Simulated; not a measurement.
Working through a rigid torsion scan of CH4BClS, SMILES SBCCl

Computed with the Python package of the program (0.2.0).

Notebook, run cell by cell (the value of a cell's last expression is shown):

**Cell 1**
```python
import dft as az
from ase import Atoms
```

**Cell 2**
```python
atoms = Atoms(["S", "B", "C", "Cl", "H", "H", "H", "H"], positions=[
    (-0.49, 1.7827, -0.956),
    (-0.0317, 0.595, 0.361),
    (0.4571, -0.8433, -0.067),
    (0.9691, -1.7808, 1.3945),
    (-1.8658, 1.3591, -0.9714),
    (-0.1024, 0.9252, 1.4983),
    (-0.2763, -1.3685, -0.62),
    (1.4322, -0.7264, -0.6952),
])
```

**Cell 3**
```python
# start the scan from a relaxed geometry
first = (
    az.Crystal.molecule_from_ase(atoms).calculation()
    .basis(gaussian="cc-pVDZ")
    .functional("cam_b3lyp")
    .relax(force_tolerance=0.02, max_steps=80)
)
atoms.positions = first.run(threads=1, backend="cpu").report["positions_ang"]
```

**Cell 4**
```python
start = atoms.get_dihedral(3, 2, 1, 0)
energies = {}
for turn in range(0, 360, 30):
    turned = atoms.copy()
    turned.set_dihedral(3, 2, 1, 0, start + turn, indices=[0, 1, 4, 5])
    calc = az.Crystal.molecule_from_ase(turned).calculation()
    calc = calc.basis(gaussian="cc-pVDZ")
    calc = calc.functional("cam_b3lyp")
    energies[round((start + turn) % 360)] = calc.run(threads=1, backend="cpu").report["free_energy_ev"]
floor = min(energies.values())
print("dihedral Cl3-C2-B1-S0 (deg)   E - E(min) (kcal/mol)")
for angle, e in sorted(energies.items()):
    print(f"{angle:8d} {23.060548 * (e - floor):14.3f}  " + "#" * int(30 * (e - floor) / max(max(energies.values()) - floor, 1e-9)))
```
Output:
```text
dihedral Cl3-C2-B1-S0 (deg)   E - E(min) (kcal/mol)
      10          0.813  ##########
      40          1.959  #########################
      70          2.176  ############################
     100          0.854  ###########
     130          0.000
     160          0.635  ########
     190          1.130  ##############
     220          0.621  ########
     250          0.694  #########
     280          1.844  #######################
     310          2.311  ##############################
     340          1.247  ################
```

Reading the output:
- The settings weren't tested for convergence.
- The scan is rigid and the energies are electronic, in a modest basis. With rigid groups the curve can differ much from the relaxed path, the start wasn't checked as a minimum of this torsion, and equivalent turns needn't return to the same energy.
- Run time: 2.1 min on 1 thread of Arm Neoverse V1, with other jobs on the host, peak memory 0.27 GiB.
